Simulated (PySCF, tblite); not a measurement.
# C5H12B2O2: geometry, infrared bands and NMR shifts

Aim: predict the infrared bands and NMR shifts of C5H12B2O2 (`BOB[C@@H]1CC[C@@H]1OC`).

Programs: tblite 0.8.0 and PySCF 2.14.0, with density-fitted response routines of our own. Each step states its level of theory. These are calculated values for one molecule in the gas phase, unless marked as measured. Atoms are numbered from 0 throughout.

## Step 1: Starting geometry

21 atoms, charge 0, multiplicity 1; geometry from: force field or distance geometry start.

Bonds of the start (Å): B0–O1 1.47, O1–B2 1.44, B2–C3 1.59, C3–C4 1.55, C4–C5 1.53, C5–C6 1.52, C6–O7 1.37, O7–C8 1.41, C6–C3 1.49, B0–H9 1.18, B0–H10 1.18, B2–H11 1.19, C3–H12 1.12, C4–H13 1.10, C4–H14 1.09, C5–H15 1.09, C5–H16 1.09, C6–H17 1.11, C8–H18 1.13, C8–H19 1.12, C8–H20 1.11.

## Step 2: Geometry optimisation with GFN2-xTB

Job settings and geometry (Å):

```
{"job": {"kind": "relax", "xc": "GFN2-xTB", "basis": "xTB"}, "charge": 0, "multiplicity": 1}
B      3.579200     0.373400    -0.924300
O      2.592200     0.406800     0.170900
B      1.308100     0.937900    -0.225200
C      0.117900     0.663400     0.798600
C      0.382600    -0.734700     1.412000
C     -0.405300    -1.259600     0.211600
C     -1.127500     0.077600     0.225100
O     -1.545500     0.528700    -1.003500
C     -2.936600     0.698800    -0.892900
H      4.330800    -0.530600    -0.901000
H      4.046100     1.420900    -1.198200
H      1.093200     1.344600    -1.319900
H     -0.012300     1.408900     1.618300
H      1.455100    -0.975900     1.411000
H     -0.187600    -0.837700     2.329900
H      0.272100    -1.411200    -0.623900
H     -1.104300    -2.073400     0.424300
H     -1.993000    -0.012500     0.917300
H     -3.385200    -0.299200    -0.621700
H     -3.094000     1.342900     0.005400
H     -3.394900     1.102600    -1.814200
```

Started as:

```sh
$ OMP_NUM_THREADS=1 python probes_run.py task.json out
```

The driver reads the jobs from task.json and runs them one after another.

Output:

```text
step      E/eV     max force
  0    -746.02850    4.163
  1    -746.64174    2.707
  2    -747.06745    2.497
  3    -747.21626    1.180
  4    -747.35451    0.779
  5    -747.39064    0.642
  6    -747.45469    0.513
  7    -747.49085    0.557
  8    -747.53742    0.516
  9    -747.56816    0.475
 10    -747.60080    0.469
 11    -747.63094    0.452
 12    -747.66641    0.411
 13    -747.70339    0.496
 14    -747.73496    0.458
 15    -747.76514    0.387
 16    -747.79674    0.403
 17    -747.82095    0.414
 18    -747.84008    0.435
 19    -747.85744    0.390
 20    -747.87957    0.403
 21    -747.90839    0.485
 22    -747.94127    0.422
 23    -747.96909    0.322
 24    -747.99064    0.337
 25    -748.00551    0.413
 26    -748.01806    0.393
 27    -748.03201    0.292
 28    -748.04649    0.271
 29    -748.05384    0.282
 30    -748.06193    0.192
 31    -748.06938    0.169
 32    -748.07430    0.165
 33    -748.07952    0.159
 34    -748.08434    0.162
 35    -748.09015    0.209
 36    -748.09752    0.217
 37    -748.10607    0.186
 38    -748.11378    0.207
 39    -748.11985    0.229
 40    -748.12678    0.207
 41    -748.13638    0.209
 42    -748.14526    0.188
 43    -748.15112    0.135
 44    -748.15467    0.140
 45    -748.15783    0.169
 46    -748.16114    0.164
 47    -748.16396    0.123
 48    -748.16629    0.142
 49    -748.16834    0.138
 50    -748.17032    0.093
 51    -748.17193    0.095
 52    -748.17294    0.072
 53    -748.17380    0.067
 54    -748.17451    0.058
 55    -748.17518    0.055
 56    -748.17584    0.055
 57    -748.17656    0.054
 58    -748.17735    0.058
 59    -748.17813    0.067
 60    -748.17888    0.064
 61    -748.17963    0.065
 62    -748.18042    0.060
 63    -748.18126    0.074
 64    -748.18220    0.088
 65    -748.18331    0.082
 66    -748.18465    0.105
 67    -748.18604    0.117
 68    -748.18732    0.110
 69    -748.18842    0.074
 70    -748.18951    0.081
 71    -748.19066    0.070
 72    -748.19190    0.092
 73    -748.19326    0.106
 74    -748.19494    0.124
 75    -748.19694    0.108
 76    -748.19911    0.114
 77    -748.20067    0.119
 78    -748.20213    0.092
 79    -748.20327    0.084
 80    -748.20514    0.085
 81    -748.20640    0.077
 82    -748.20765    0.067
 83    -748.20859    0.071
 84    -748.20961    0.071
 85    -748.21049    0.051
 86    -748.21111    0.051
 87    -748.21150    0.057
 88    -748.21183    0.059
 89    -748.21227    0.049
 90    -748.21304    0.064
 91    -748.21372    0.065
 92    -748.21449    0.058
 93    -748.21535    0.062
 94    -748.21634    0.069
 95    -748.21751    0.100
 96    -748.21885    0.081
 97    -748.22019    0.064
 98    -748.22127    0.067
 99    -748.22200    0.062
100    -748.22257    0.061
101    -748.22307    0.050
102    -748.22358    0.056
103    -748.22413    0.055
104    -748.22479    0.052
105    -748.22536    0.055
106    -748.22586    0.046
107    -748.22625    0.038
108    -748.22662    0.042
109    -748.22704    0.043
110    -748.22762    0.061
111    -748.22830    0.054
112    -748.22893    0.048
113    -748.22939    0.054
114    -748.22978    0.044
115    -748.23015    0.040
116    -748.23070    0.046
117    -748.23107    0.047
118    -748.23149    0.047
119    -748.23187    0.043
120    -748.23227    0.044
121    -748.23264    0.040
122    -748.23291    0.034
123    -748.23306    0.028
124    -748.23318    0.030
125    -748.23329    0.024
126    -748.23341    0.022
127    -748.23355    0.020
128    -748.23372    0.027
129    -748.23394    0.035
130    -748.23417    0.038
131    -748.23443    0.063
132    -748.23475    0.044
133    -748.23526    0.044
134    -748.23572    0.057
135    -748.23621    0.055
136    -748.23681    0.079
137    -748.23721    0.079
138    -748.23779    0.094
139    -748.23827    0.074
140    -748.23872    0.044
141    -748.23912    0.046
142    -748.23937    0.039
143    -748.23970    0.038
144    -748.24003    0.044
145    -748.24047    0.048
146    -748.24097    0.054
147    -748.24143    0.057
148    -748.24182    0.037
149    -748.24209    0.029
150    -748.24232    0.031
151    -748.24256    0.039
152    -748.24288    0.047
153    -748.24325    0.044
154    -748.24368    0.049
155    -748.24423    0.059
156    -748.24505    0.069
157    -748.24621    0.089
158    -748.24757    0.088
159    -748.24915    0.081
160    -748.25096    0.090
161    -748.25206    0.121
162    -748.25432    0.144
163    -748.25596    0.106
164    -748.25772    0.151
165    -748.25898    0.065
166    -748.25993    0.087
167    -748.26039    0.111
168    -748.26133    0.156
169    -748.26203    0.070
170    -748.26267    0.053
171    -748.26352    0.044
172    -748.26389    0.066
173    -748.26425    0.045
174    -748.26463    0.054
175    -748.26512    0.070
176    -748.26552    0.062
177    -748.26591    0.045
178    -748.26622    0.045
179    -748.26652    0.040
180    -748.26675    0.039
181    -748.26698    0.033
182    -748.26715    0.029
183    -748.26730    0.038
184    -748.26742    0.038
185    -748.26756    0.041
186    -748.26771    0.028
187    -748.26786    0.029
188    -748.26798    0.028
189    -748.26808    0.025
190    -748.26821    0.028
191    -748.26837    0.027
192    -748.26855    0.025
193    -748.26867    0.030
194    -748.26878    0.024
195    -748.26889    0.039
196    -748.26901    0.026
197    -748.26914    0.038
198    -748.26930    0.030
199    -748.26947    0.036
200    -748.26962    0.029
201    -748.26980    0.033
202    -748.26995    0.029
203    -748.27009    0.027
204    -748.27023    0.033
205    -748.27042    0.040
206    -748.27066    0.037
207    -748.27103    0.042
208    -748.27141    0.049
209    -748.27196    0.062
210    -748.27245    0.065
211    -748.27275    0.068
212    -748.27314    0.056
213    -748.27342    0.039
214    -748.27373    0.022
215    -748.27394    0.020
216    -748.27406    0.025
217    -748.27414    0.029
218    -748.27421    0.017
219    -748.27426    0.019
220    -748.27430    0.022
221    -748.27434    0.022
222    -748.27438    0.017
223    -748.27440    0.012
224    -748.27442    0.011
225    -748.27445    0.011
226    -748.27448    0.012
227    -748.27451    0.010
```

Along the way: (not every step is listed)

| step | energy from step 0 (eV) | largest force (eV/Å) |
| --- | --- | --- |
| 0 | 0.0000 | 4.1626 |
| 1 | -0.6132 | 2.7067 |
| 2 | -1.0389 | 2.4973 |
| 3 | -1.1878 | 1.1798 |
| 4 | -1.3260 | 0.7786 |
| 5 | -1.3621 | 0.6422 |
| 6 | -1.4262 | 0.5132 |
| 7 | -1.4624 | 0.5565 |
| 8 | -1.5089 | 0.5164 |
| 29 | -2.0253 | 0.2815 |
| 50 | -2.1418 | 0.0931 |
| 71 | -2.1622 | 0.0701 |
| 92 | -2.1860 | 0.0576 |
| 113 | -2.2009 | 0.0539 |
| 134 | -2.2072 | 0.0566 |
| 155 | -2.2157 | 0.0587 |
| 176 | -2.2370 | 0.0617 |
| 197 | -2.2406 | 0.0376 |
| 218 | -2.2457 | 0.0175 |
| 222 | -2.2459 | 0.0175 |
| 223 | -2.2459 | 0.0122 |
| 224 | -2.2459 | 0.0110 |
| 225 | -2.2459 | 0.0112 |
| 226 | -2.2460 | 0.0124 |
| 227 | -2.2460 | 0.0100 |

Close pairs (by a distance rule), those that changed most:

| bond | before (Å) | after (Å) | change (Å) |
| --- | --- | --- | --- |
| B0–O1 | 1.475 | 1.295 | -0.180 |
| O1–B2 | 1.445 | 1.296 | -0.149 |
| C3–C6 | 1.491 | 1.548 | +0.057 |
| C6–O7 | 1.374 | 1.405 | +0.031 |
| C8–H18 | 1.127 | 1.096 | -0.031 |
| C3–H12 | 1.116 | 1.090 | -0.025 |
| C5–C6 | 1.520 | 1.541 | +0.022 |
| C8–H19 | 1.117 | 1.098 | -0.019 |

The final coordinates are the input of the step that follows.

## Step 3: Vibrational analysis with GFN2-xTB

Job settings and geometry (Å):

```
{"job": {"kind": "ir", "xc": "GFN2-xTB", "basis": "xTB"}, "charge": 0, "multiplicity": 1}
B      2.795633     0.031435    -1.255595
O      2.019914     0.837602    -0.603269
B      1.197573     1.560908     0.088856
C      0.239282     0.864411     1.177806
C      0.615137    -0.576190     1.588849
C     -0.464382    -1.123685     0.646228
C     -1.042141     0.299724     0.519085
O     -1.275494     0.791095    -0.776432
C     -2.401276     0.220901    -1.393967
H      2.415549    -0.464031    -2.257389
H      3.880808    -0.191931    -0.844272
H      1.156082     2.725915    -0.087317
H      0.029882     1.531784     2.014398
H      1.634971    -0.881732     1.360570
H      0.405205    -0.785421     2.636595
H     -0.050075    -1.465322    -0.300635
H     -1.130072    -1.884098     1.052026
H     -1.944063     0.439581     1.135308
H     -2.287345    -0.861897    -1.522925
H     -3.310688     0.409240    -0.808274
H     -2.493419     0.693358    -2.370117
```

Output:

```text
mode    cm-1     km/mol
  1      26.9      0.15
  2      71.5      1.30
  3     102.3      3.15
  4     113.4      1.12
  5     131.9      1.16
  6     189.3      0.75
  7     212.0      0.20
  8     251.3      1.48
  9     275.9      2.29
 10     388.7      1.84
 11     441.9      5.73
 12     482.6      0.39
 13     534.7      8.02
 14     701.4      2.93
 15     766.2     26.48
 16     788.4     37.10
 17     827.7      4.86
 18     883.1    100.28
 19     910.3     15.37
 20     950.8     45.90
 21     983.0      7.05
 22    1006.8      0.41
 23    1017.7     11.61
 24    1031.3     24.68
 25    1048.8      9.22
 26    1074.8     32.19
 27    1092.8     14.95
 28    1132.1     16.27
 29    1137.8     47.21
 30    1149.1    107.15
 31    1162.3     43.81
 32    1185.6      7.91
 33    1219.8     28.76
 34    1231.8      8.89
 35    1248.0      3.30
 36    1251.4     13.55
 37    1262.3      5.82
 38    1264.3      1.14
 39    1326.5     40.92
 40    1403.6      0.34
 41    1460.6      1.31
 42    1470.8      3.75
 43    1485.0      0.49
 44    1492.3      3.28
 45    1634.9    246.18
 46    2527.0    198.81
 47    2539.6    173.81
 48    2550.8    140.09
 49    2832.7     83.06
 50    2890.7     59.40
 51    2920.4     49.02
 52    2971.7     47.04
 53    2987.6     25.23
 54    2997.5     62.81
 55    3006.1     54.88
 56    3016.1     51.97
 57    3023.8     20.19
```

Which atoms move in the most intense modes:

| cm⁻¹ | km/mol | atoms |
| --- | --- | --- |
| 883 | 100.3 | H10 36 %, H9 36 %, B0 26 % |
| 1149 | 107.2 | C6 16 %, B2 14 %, H10 12 %, C3 11 % |
| 1635 | 246.2 | O1 58 %, B2 21 %, B0 20 % |
| 2527 | 198.8 | H10 89 % |
| 2540 | 173.8 | H9 87 % |
| 2551 | 140.1 | H11 91 % |
| 2833 | 83.1 | H17 93 % |
| 2998 | 62.8 | H16 50 %, H13 39 % |

## Step 4: Nuclear shieldings: PBE0/pcSseg-1

The job, as its differences from that of step 3:

```diff
@@ -1,2 +1,2 @@
-{"job": {"kind": "ir", "xc": "GFN2-xTB", "basis": "xTB"}, "charge": 0, "multiplicity": 1}
+{"job": {"kind": "nmr", "xc": "PBE0", "basis": "pcSseg-1"}, "charge": 0, "multiplicity": 1}
 B      2.795633     0.031435    -1.255595
```

Method: GIAO PBE0/pcSseg-1 NMR shielding, non-relativistic, gas phase.

Output:

```text
coarse grid: 17216 points
cycle   1  E = -397.2128833843  dE =  1.223e+00  |g| = 7.793e-01  |ddm| = 3.959e+00
cycle   2  E = -397.0619734389  dE =  1.509e-01  |g| = 1.201e+00  |ddm| = 1.512e+00
cycle   3  E = -397.3270262034  dE = -2.651e-01  |g| = 1.095e-01  |ddm| = 9.905e-01
cycle   4  E = -397.3289798757  dE = -1.954e-03  |g| = 5.042e-02  |ddm| = 1.039e-01
cycle   5  E = -397.3295135973  dE = -5.337e-04  |g| = 9.359e-03  |ddm| = 4.136e-02
cycle   6  E = -397.3295271475  dE = -1.355e-05  |g| = 4.187e-03  |ddm| = 9.466e-03
cycle   7  E = -397.3295304332  dE = -3.286e-06  |g| = 6.680e-04  |ddm| = 3.200e-03
final grid: 165336 points
cycle   8  E = -397.4060567604  dE = -5.910e-05  |g| = 1.548e-02  |ddm| = 3.983e-02
cycle   9  E = -397.4060035295  dE =  5.323e-05  |g| = 2.331e-02  |ddm| = 2.446e-02
cycle  10  E = -397.4061031802  dE = -9.965e-05  |g| = 1.619e-03  |ddm| = 1.529e-02
cycle  11  E = -397.4061038073  dE = -6.271e-07  |g| = 3.191e-04  |ddm| = 1.901e-03
cycle  12  E = -397.4061038261  dE = -1.884e-08  |g| = 1.032e-04  |ddm| = 3.193e-04
cycle  13  E = -397.4061038283  dE = -2.168e-09  |g| = 4.788e-05  |ddm| = 1.123e-04
cycle  14  E = -397.4061038287  dE = -4.333e-10  |g| = 8.675e-06  |ddm| = 3.775e-05
converged SCF energy = -397.4061038287

GIAO shielding tensors (ppm)
atom      isotropic    diamagn.    paramagn.     s11        s22        s33       span
  0 B       60.808     196.157    -135.349     15.052     55.435    111.938     96.886
  1 O       15.234     389.506    -374.272   -128.264     61.308    112.659    240.924
  2 B       57.997     194.257    -136.260      7.845     59.113    107.033     99.188
  3 C      151.436     256.315    -104.879    126.485    151.432    176.391     49.906
  4 C      174.439     250.434     -75.995    162.117    177.251    183.950     21.834
  5 C      155.897     252.092     -96.196    143.322    149.220    175.148     31.826
  6 C      104.965     248.416    -143.451     76.599     90.664    147.631     71.032
  7 O      278.250     399.679    -121.429    252.995    264.159    317.596     64.601
  8 C      130.201     243.719    -113.518     96.107    110.503    183.994     87.887
  9 H       26.220      31.432      -5.213     25.132     25.990     27.537      2.405
 10 H       26.166      29.132      -2.966     25.251     25.842     27.404      2.154
 11 H       26.013      29.081      -3.068     23.890     24.878     29.271      5.381
 12 H       29.097      32.720      -3.624     25.435     27.205     34.649      9.214
 13 H       30.015      31.860      -1.846     25.836     28.637     35.571      9.735
 14 H       30.049      31.222      -1.172     26.512     27.019     36.617     10.105
 15 H       29.923      33.436      -3.513     27.062     29.337     33.370      6.309
 16 H       29.427      31.833      -2.406     25.606     27.244     35.431      9.825
 17 H       27.508      33.105      -5.597     24.505     27.908     30.112      5.608
 18 H       28.426      30.086      -1.660     24.223     26.808     34.247     10.024
 19 H       28.782      28.460       0.322     24.988     26.154     35.204     10.216
 20 H       28.055      28.572      -0.517     23.948     25.625     34.591     10.643
```

Run time: 38 s. Hardware: 1 thread of Arm Neoverse V2, shared host; peak memory 1 GiB.

The references, computed at this level on geometries of the same kind, shield at (ppm): 1H TMS 31.72, 13C TMS 186.9, 17O H2O 336.1, 11B BF3·OEt2 100.1. Their shielding less the atom's gives the shift. The references are single molecules in the gas phase, so shifts against H2O, NH3, PH3, H3PO4 or CFCl3 are not on the usual liquid scales and can be off by tens of ppm. Atoms listed in one row are averaged.

| atoms | environment | σ (ppm) | δ (ppm) | δ scaled to CDCl3 |
| --- | --- | --- | --- | --- |
| C6 | sp3 CH bonded to O | 105.0 | 82.0 | 78.1 |
| C8 | methyl carbon bonded to O | 130.2 | 56.7 | 53.4 |
| C3 | sp3 CH bonded to B | 151.4 | 35.5 | 32.7 |
| C5 | sp3 CH2 in a ring | 155.9 | 31.0 | 28.4 |
| C4 | sp3 CH2 in a ring | 174.4 | 12.5 | 10.3 |
| H11 | hydrogen on a boron bonded to C, O | 26.01 | 5.70 | – |
| H9, H10 | hydrogen on a boron bonded to O | 26.19 | 5.52 | – |
| H17 | hydrogen on an sp3 CH bonded to O | 27.51 | 4.21 | 4.07 |
| H18, H19, H20 | hydrogen on a methyl carbon bonded to O | 28.42 | 3.30 | 3.21 |
| H12 | hydrogen on an sp3 CH bonded to B | 29.10 | 2.62 | 2.58 |
| H16 | hydrogen on an sp3 CH2 in a ring | 29.43 | 2.29 | 2.26 |
| H15 | hydrogen on an sp3 CH2 in a ring | 29.92 | 1.79 | 1.80 |
| H13 | hydrogen on an sp3 CH2 in a ring | 30.01 | 1.70 | 1.71 |
| H14 | hydrogen on an sp3 CH2 in a ring | 30.05 | 1.67 | 1.68 |
| B2 | boron bonded to C, O, H | 58.0 | 42.1 | – |
| B0 | boron bonded to O, 2 H | 60.8 | 39.3 | – |
| O1 | oxygen bonded to 2 B | 15.2 | 320.8 | – |
| O7 | ether oxygen | 278.3 | 57.8 | – |

The scaled column applies a straight-line fit of computed shieldings to shifts measured in CDCl3 (root-mean-square error 0.16 ppm for H, 1.9 ppm for C).

The run also stored atomic charges by several schemes (e):

| atoms | Mulliken | IAO | Hirshfeld | ESP fit |
| --- | --- | --- | --- | --- |
| B0 | 0.22 | 0.15 | 0.18 | 0.28 |
| O1 | -0.33 | -0.30 | -0.14 | -0.07 |
| B2 | 0.48 | 0.29 | 0.20 | 0.14 |
| C3 | -0.45 | -0.28 | -0.11 | -0.01 |
| C4 | -0.16 | -0.26 | -0.08 | -0.20 |
| C5 | -0.20 | -0.29 | -0.08 | -0.13 |
| C6 | 0.07 | 0.10 | 0.05 | 0.09 |
| O7 | -0.51 | -0.39 | -0.14 | -0.31 |
| C8 | -0.02 | -0.20 | -0.04 | -0.12 |

Mayer bond orders: B0–O1 1.23, O1–B2 1.16, B2–C3 0.89, C3–C4 1.03, C4–C5 1.06, C5–C6 1.02, C6–O7 0.91, O7–C8 0.93, C6–C3 0.99.

Ring of atoms C3, C4, C5, C6: NICS(0) -1.6, NICS(1) -1.2, NICS(1)zz 1.9 ppm (means of both faces).

## Step 5: Outcome

```
                                                              quantity                                                     value
                             strongest single infrared mode (GFN2-xTB)                                     1635 cm⁻¹, 246 km/mol
                                          zero-point energy (GFN2-xTB)                                            105.9 kcal/mol
                                13C shifts against TMS (PBE0/pcSseg-1)                          82.0, 56.7, 35.5, 31.0, 12.5 ppm
1H shifts against TMS (PBE0/pcSseg-1, means over atoms taken as alike)  5.70, 5.52, 4.21, 3.30, 2.62, 2.29, 1.79, 1.70, 1.67 ppm
                           11B shifts against BF3·OEt2 (PBE0/pcSseg-1)                                            42.1, 39.3 ppm
                                17O shifts against H2O (PBE0/pcSseg-1)                                           320.8, 57.8 ppm
```

Over 227 steps the energy fell by 2.246 eV; of the close pairs, B0–O1 changed most, 1.475 to 1.295 Å. No mode is imaginary among the 57: a minimum at this level. The strongest single mode, at 1635 cm⁻¹, moves mainly O1. GFN2-xTB is a fitted tight-binding method: band positions and strengths are rough. Its intensities can rank the bands wrongly. C6 (sp3 CH bonded to O) lies farthest downfield among carbon, at 82.0 ppm; pulled downfield by the heteroatom. At PBE0/pcSseg-1: Shielding is most anisotropic at O1 (span 241 ppm, paramagnetic term -374 ppm).
